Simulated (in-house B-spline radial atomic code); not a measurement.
# Au²²⁺: excited configurations

How much energy does it take to promote electrons of Au²²⁺ to other shells? Each configuration is solved by itself and compared with the reference.

The numbers are computed with in-house B-spline radial atomic code version 1 (Dirac-Hartree-Fock, average of configuration, Fermi nucleus, basis-set limit), except any that are marked as measured or tabulated.

## (1) What is computed

| Property | Result |
| --- | --- |
| element | gold (Z = 79) |
| charge | +22 |
| electrons | 57 |
| configuration | [Kr] 4d10 4f11 |
| Hamiltonian | Dirac-Coulomb |
| nucleus | Fermi, rms radius 5.437 fm |

Outer shells as boxes (Hund's rule):

[Kr] 4d10 4f11
```
[Kr] core
4d [↑↓][↑↓][↑↓][↑↓][↑↓]
4f [↑↓][↑↓][↑↓][↑↓][↑ ][↑ ][↑ ]
```

The boxes draw the filling by Hund's rule, which heavy ions in jj coupling don't follow; these runs average over all states of the configuration.

Input settings:

```ini
Z = 79
electrons = 57.0
configuration = [Kr] 4d10 4f11
hamiltonian = dirac
method = hf
spin_polarised = False
nucleus = fermi
rms_radius = 5.4371
mass_number = 197
atomic_mass = 196.966570103
speed_of_light = 137.035999084
```

The reference is known from an earlier run: -18837.814369 hartree in all. Up to eight levels, counted from the top:

| orbital | occupation | energy (eV) | <r> (bohr) |
| --- | --- | --- | --- |
| 3d5/2 | 6 | -2844.13 | 0.1693 |
| 4s1/2 | 2 | -1359.03 | 0.4018 |
| 4p1/2 | 2 | -1238.87 | 0.4032 |
| 4p3/2 | 4 | -1134.83 | 0.4325 |
| 4d3/2 | 4 | -937.17 | 0.4350 |
| 4d5/2 | 6 | -917.07 | 0.4445 |
| 4f5/2 | 4.71429 | -666.72 | 0.4423 |
| 4f7/2 | 6.28571 | -662.20 | 0.4468 |

## (2) Run with [Kr] 4d10 4f10 5d1

The settings differ from step 1 so:

```diff
@@ -2,3 +2,3 @@
 electrons = 57.0
-configuration = [Kr] 4d10 4f11
+configuration = [Kr] 4d10 4f10 5d1
 hamiltonian = dirac
```

The program writes no log. Results of the run, from its result record (rounded, main fields):

```text
{
  "status": "converged",
  "iterations": 9,
  "energy [hartree]": {"total": -18830.3119983, "kinetic": 21633.9920381, "nuclear": -46119.790123, "coulomb": 5986.62914486, "exact_exchange": -331.143058336},
  "breit [hartree]": {"gaunt": 24.12441, "retardation": -2.554066, "frequency_dependence": -0.4649801},
  "qed [hartree]": {"self_energy": 18.04963, "uehling": -3.657842, "wichmann_kroll": 0.159839},
  "recoil [hartree]": 0.03192258,
  "total_with_corrections [hartree]": -18794.6230812,
  "orbitals [hartree, bohr; first row names the columns]": [
    ["name", "occ", "eps", "<r>"],
    ["1s1/2", 2.0, -3009.0621, 0.016867],
    ["2s1/2", 2.0, -554.95136, 0.07042],
    ["2p1/2", 2.0, -532.07197, 0.058054],
    ["2p3/2", 4.0, -464.48436, 0.066562],
    ["3s1/2", 2.0, -150.62665, 0.18277],
    ["3p1/2", 2.0, -140.40693, 0.17331],
    ["3p3/2", 4.0, -125.25353, 0.18872],
    ["3d3/2", 4.0, -108.53687, 0.16458],
    ["3d5/2", 6.0, -105.31267, 0.16929],
    ["4s1/2", 2.0, -50.59059, 0.40057],
    ["4p1/2", 2.0, -46.166163, 0.40177],
    ["4p3/2", 4.0, -42.307475, 0.43063],
    ["4d3/2", 4.0, -35.025981, 0.43244],
    ["4d5/2", 6.0, -34.277669, 0.44173],
    ["4f5/2", 4.2857, -25.129138, 0.43702],
    ["4f7/2", 5.7143, -24.959509, 0.44141],
    ["5d3/2", 0.4, -16.898669, 0.92201],
    ["5d5/2", 0.6, -16.696558, 0.9344]
  ],
  "sum_r [bohr^k]": {"-1": 583.8402, "1": 16.73005, "2": 7.66626},
  "energy_minus_base [hartree]": 7.50237059,
  "energy_minus_base_with_corrections [hartree]": 7.51031267
}
```

It took 1.6 s on 1 thread, shared host.

energy_minus_base is the energy less that of the reference run.

## (3) Run with [Kr] 4d9 4f11 8d1

The settings differ from step 2 so:

```diff
@@ -2,3 +2,3 @@
 electrons = 57.0
-configuration = [Kr] 4d10 4f10 5d1
+configuration = [Kr] 4d9 4f11 8d1
 hamiltonian = dirac
```

Results of the run:

```text
{
  "status": "converged",
  "iterations": 9,
  "energy [hartree]": {"total": -18809.2976191, "kinetic": 21612.1770031, "nuclear": -46032.2042763, "coulomb": 5940.37876209, "exact_exchange": -329.649108053},
  "breit [hartree]": {"gaunt": 24.08844, "retardation": -2.548381, "frequency_dependence": -0.464986},
  "qed [hartree]": {"self_energy": 18.05025, "uehling": -3.658107, "wichmann_kroll": 0.1598505},
  "recoil [hartree]": 0.03190561,
  "total_with_corrections [hartree]": -18773.6386495,
  "orbitals [hartree, bohr; first row names the columns]": [
    ["name", "occ", "eps", "<r>"],
    ["1s1/2", 2.0, -3010.1799, 0.016867],
    ["2s1/2", 2.0, -555.98391, 0.070409],
    ["2p1/2", 2.0, -533.12863, 0.058044],
    ["2p3/2", 4.0, -465.5216, 0.066549],
    ["3s1/2", 2.0, -151.42546, 0.1827],
    ["3p1/2", 2.0, -141.22204, 0.17323],
    ["3p3/2", 4.0, -126.05209, 0.18862],
    ["3d3/2", 4.0, -109.3654, 0.16469],
    ["3d5/2", 6.0, -106.13438, 0.16941],
    ["4s1/2", 2.0, -51.274404, 0.40039],
    ["4p1/2", 2.0, -46.832359, 0.40156],
    ["4p3/2", 4.0, -42.971905, 0.43037],
    ["4d3/2", 3.6, -35.773571, 0.43168],
    ["4d5/2", 5.4, -35.025041, 0.44089],
    ["4f5/2", 4.7143, -25.802032, 0.43604],
    ["4f7/2", 6.2857, -25.631987, 0.44039],
    ["8d3/2", 0.4, -5.3716029, 3.0984],
    ["8d5/2", 0.6, -5.3367024, 3.1193]
  ],
  "sum_r [bohr^k]": {"-1": 582.7315, "1": 18.89336, "2": 17.50431},
  "energy_minus_base [hartree]": 28.5167498,
  "energy_minus_base_with_corrections [hartree]": 28.4947444
}
```

Wall time 2.1 s (1 thread, shared host).

## (4) [Kr] 4d10 4f10 8g1

The settings differ from step 3 so:

```diff
@@ -2,3 +2,3 @@
 electrons = 57.0
-configuration = [Kr] 4d9 4f11 8d1
+configuration = [Kr] 4d10 4f10 8g1
 hamiltonian = dirac
```

Results of the run:

```text
{
  "status": "converged",
  "iterations": 9,
  "energy [hartree]": {"total": -18817.8126451, "kinetic": 21621.4005509, "nuclear": -46050.0018022, "coulomb": 5941.66117734, "exact_exchange": -330.872571138},
  "breit [hartree]": {"gaunt": 24.11557, "retardation": -2.552515, "frequency_dependence": -0.4650272},
  "qed [hartree]": {"self_energy": 18.05009, "uehling": -3.657944, "wichmann_kroll": 0.1598435},
  "recoil [hartree]": 0.03190979,
  "total_with_corrections [hartree]": -18782.1307177,
  "orbitals [hartree, bohr; first row names the columns]": [
    ["name", "occ", "eps", "<r>"],
    ["1s1/2", 2.0, -3009.9495, 0.016867],
    ["2s1/2", 2.0, -555.82632, 0.070418],
    ["2p1/2", 2.0, -532.9509, 0.058052],
    ["2p3/2", 4.0, -465.36005, 0.06656],
    ["3s1/2", 2.0, -151.45066, 0.18274],
    ["3p1/2", 2.0, -141.23467, 0.17328],
    ["3p3/2", 4.0, -126.07552, 0.18868],
    ["3d3/2", 4.0, -109.3672, 0.16454],
    ["3d5/2", 6.0, -106.14115, 0.16925],
    ["4s1/2", 2.0, -51.350643, 0.40032],
    ["4p1/2", 2.0, -46.924988, 0.40147],
    ["4p3/2", 4.0, -43.059732, 0.43022],
    ["4d3/2", 4.0, -35.773949, 0.43185],
    ["4d5/2", 6.0, -35.023354, 0.4411],
    ["4f5/2", 4.2857, -25.881964, 0.43562],
    ["4f7/2", 5.7143, -25.711306, 0.43998],
    ["8g7/2", 0.44444, -4.271982, 3.5796],
    ["8g9/2", 0.55556, -4.2711013, 3.5809]
  ],
  "sum_r [bohr^k]": {"-1": 582.9568, "1": 19.35726, "2": 21.23958},
  "energy_minus_base [hartree]": 20.0017238,
  "energy_minus_base_with_corrections [hartree]": 20.0026761
}
```

Wall time 2.4 s (1 thread, shared host).

Radial density 4πr²n(r) and radial functions P(r) = rR(r):

| r (bohr) | 4πr²n | 4f7/2 | 8g9/2 |
| --- | --- | --- | --- |
| 0.00201 | 28.37 | 0.0000 | 0.0000 |
| 0.00318 | 49.92 | 0.0000 | 0.0000 |
| 0.00503 | 78.94 | 0.0000 | 0.0000 |
| 0.00797 | 106.1 | 0.0001 | 0.0000 |
| 0.0126 | 113.8 | 0.0003 | 0.0000 |
| 0.0200 | 102.0 | 0.0018 | 0.0000 |
| 0.0317 | 114.5 | 0.0088 | 0.0000 |
| 0.0502 | 146.5 | 0.0395 | 0.0002 |
| 0.0795 | 121.0 | 0.1513 | 0.0015 |
| 0.126 | 131.3 | 0.4628 | 0.0088 |
| 0.200 | 101.5 | 1.0395 | 0.0411 |
| 0.316 | 77.01 | 1.5407 | 0.1424 |
| 0.501 | 58.95 | 1.3455 | 0.3332 |
| 0.793 | 6.870 | 0.5746 | 0.3220 |
| 1.26 | 0.1969 | 0.0774 | -0.3513 |
| 1.99 | 0.03641 | 0.0017 | 0.1903 |
| 3.15 | 0.01613 | 0.0000 | -0.1265 |
| 4.99 | 0.2022 | 0.0000 | -0.4499 |
| 7.91 | 4.946e-05 | 0.0000 | -0.0070 |
| 12.5 | 4.759e-10 | 0.0000 | 0.0000 |

Clear maxima of the radial density (full grid of the record): 0.013, 0.050, 0.16, 0.40, 2.5, 4.0 bohr.

X-ray form factor of the spherical density:

| sinθ/λ (1/Å) | f (electrons) |
| --- | --- |
| 0 | 57.000 |
| 0.1 | 55.807 |
| 0.2 | 54.114 |
| 0.3 | 51.902 |
| 0.4 | 48.931 |
| 0.6 | 41.964 |
| 0.8 | 34.781 |
| 1 | 28.501 |
| 1.4 | 20.207 |
| 1.8 | 16.141 |
| 2.5 | 12.192 |
| 4 | 6.478 |
| 6 | 4.238 |

## (5) [Kr] 4d9 4f12

The settings differ from step 4 so:

```diff
@@ -2,3 +2,3 @@
 electrons = 57.0
-configuration = [Kr] 4d10 4f10 8g1
+configuration = [Kr] 4d9 4f12
 hamiltonian = dirac
```

Results of the run:

```text
{
  "status": "converged",
  "iterations": 10,
  "energy [hartree]": {"total": -18828.1780955, "kinetic": 21630.2830073, "nuclear": -46149.6150281, "coulomb": 6023.7966937, "exact_exchange": -332.642768411},
  "breit [hartree]": {"gaunt": 24.08789, "retardation": -2.548113, "frequency_dependence": -0.4647452},
  "qed [hartree]": {"self_energy": 18.04838, "uehling": -3.657867, "wichmann_kroll": 0.15984},
  "recoil [hartree]": 0.03189788,
  "total_with_corrections [hartree]": -18792.5208156,
  "orbitals [hartree, bohr; first row names the columns]": [
    ["name", "occ", "eps", "<r>"],
    ["1s1/2", 2.0, -3008.683, 0.016867],
    ["2s1/2", 2.0, -554.44477, 0.070406],
    ["2p1/2", 2.0, -531.599, 0.058041],
    ["2p3/2", 4.0, -463.98475, 0.066545],
    ["3s1/2", 2.0, -149.84944, 0.18273],
    ["3p1/2", 2.0, -139.64873, 0.17326],
    ["3p3/2", 4.0, -124.48255, 0.18867],
    ["3d3/2", 4.0, -107.7988, 0.16474],
    ["3d5/2", 6.0, -104.56732, 0.16947],
    ["4s1/2", 2.0, -49.90612, 0.40184],
    ["4p1/2", 2.0, -45.474293, 0.40328],
    ["4p3/2", 4.0, -41.654673, 0.43255],
    ["4d3/2", 3.6, -34.477839, 0.43479],
    ["4d5/2", 5.4, -33.740769, 0.44422],
    ["4f5/2", 5.1429, -24.461764, 0.44262],
    ["4f7/2", 6.8571, -24.296228, 0.44717]
  ],
  "sum_r [bohr^k]": {"-1": 584.2177, "1": 16.34637, "2": 7.042224},
  "energy_minus_base [hartree]": 9.63627339,
  "energy_minus_base_with_corrections [hartree]": 9.61257831
}
```

It took 1.5 s on 1 thread, shared host.

## (6) [Kr] 4d9 4f11 8g1

The settings differ from step 5 so:

```diff
@@ -2,3 +2,3 @@
 electrons = 57.0
-configuration = [Kr] 4d9 4f12
+configuration = [Kr] 4d9 4f11 8g1
 hamiltonian = dirac
```

Results of the run:

```text
{
  "status": "converged",
  "iterations": 9,
  "energy [hartree]": {"total": -18808.2195413, "kinetic": 21611.0713176, "nuclear": -46027.7634791, "coulomb": 5938.12082946, "exact_exchange": -329.648209306},
  "breit [hartree]": {"gaunt": 24.08681, "retardation": -2.548105, "frequency_dependence": -0.4649914},
  "qed [hartree]": {"self_energy": 18.05032, "uehling": -3.658123, "wichmann_kroll": 0.1598513},
  "recoil [hartree]": 0.03190446,
  "total_with_corrections [hartree]": -18772.5618807,
  "orbitals [hartree, bohr; first row names the columns]": [
    ["name", "occ", "eps", "<r>"],
    ["1s1/2", 2.0, -3010.2367, 0.016867],
    ["2s1/2", 2.0, -556.03802, 0.070409],
    ["2p1/2", 2.0, -533.18357, 0.058043],
    ["2p3/2", 4.0, -465.57587, 0.066548],
    ["3s1/2", 2.0, -151.46904, 0.18269],
    ["3p1/2", 2.0, -141.26642, 0.17322],
    ["3p3/2", 4.0, -126.0952, 0.18862],
    ["3d3/2", 4.0, -109.41039, 0.16468],
    ["3d5/2", 6.0, -106.17896, 0.1694],
    ["4s1/2", 2.0, -51.30683, 0.40037],
    ["4p1/2", 2.0, -46.864871, 0.40154],
    ["4p3/2", 4.0, -43.003924, 0.43035],
    ["4d3/2", 3.6, -35.805655, 0.43166],
    ["4d5/2", 5.4, -35.056969, 0.44087],
    ["4f5/2", 4.7143, -25.835418, 0.436],
    ["4f7/2", 6.2857, -25.665283, 0.44035],
    ["8g7/2", 0.44444, -4.2730237, 3.5788],
    ["8g9/2", 0.55556, -4.2721317, 3.5801]
  ],
  "sum_r [bohr^k]": {"-1": 582.6753, "1": 19.361, "2": 21.2409},
  "energy_minus_base [hartree]": 29.5948276,
  "energy_minus_base_with_corrections [hartree]": 29.5715132
}
```

It took 2.4 s on 1 thread, shared host.

## (7) The excitation energies

| net move | configuration | energy above the reference (eV) | with Breit, QED, recoil (eV) | largest <r> (bohr) |
| --- | --- | --- | --- | --- |
| 4f → 5d | [Kr] 4d10 4f10 5d1 | 204.15 | 204.37 | 0.934 |
| 4d → 4f | [Kr] 4d9 4f12 | 262.22 | 261.57 | 0.447 |
| 4f → 8g | [Kr] 4d10 4f10 8g1 | 544.27 | 544.30 | 3.58 |
| 4d → 8d | [Kr] 4d9 4f11 8d1 | 775.98 | 775.38 | 3.12 |
| 4d → 8g | [Kr] 4d9 4f11 8g1 | 805.32 | 804.68 | 3.58 |

Quantum defects of the promoted electron, δ = n − ζ/√(−2ε) with ζ = 23 and ε its orbital energy in hartree:

| promotion | δ |
| --- | --- |
| 4f → 5d | 1.029 |
| 4f → 8g | 0.131 |
| 4d → 8d | 0.969 |
| 4d → 8g | 0.132 |

**Reading.** The lowest of them is 4f → 5d at 204.15 eV and the highest 4d → 8g at 805.32 eV. 2 of them lie more than 2 % above the ionisation threshold that Koopmans' theorem gives (662.20 eV), where such states can decay by emitting an electron. Two partly filled shells share a symmetry and can mix in the average, which may lower the energy, for: 4d → 8d. These are averages over configurations, without correlation, not spectroscopic levels.
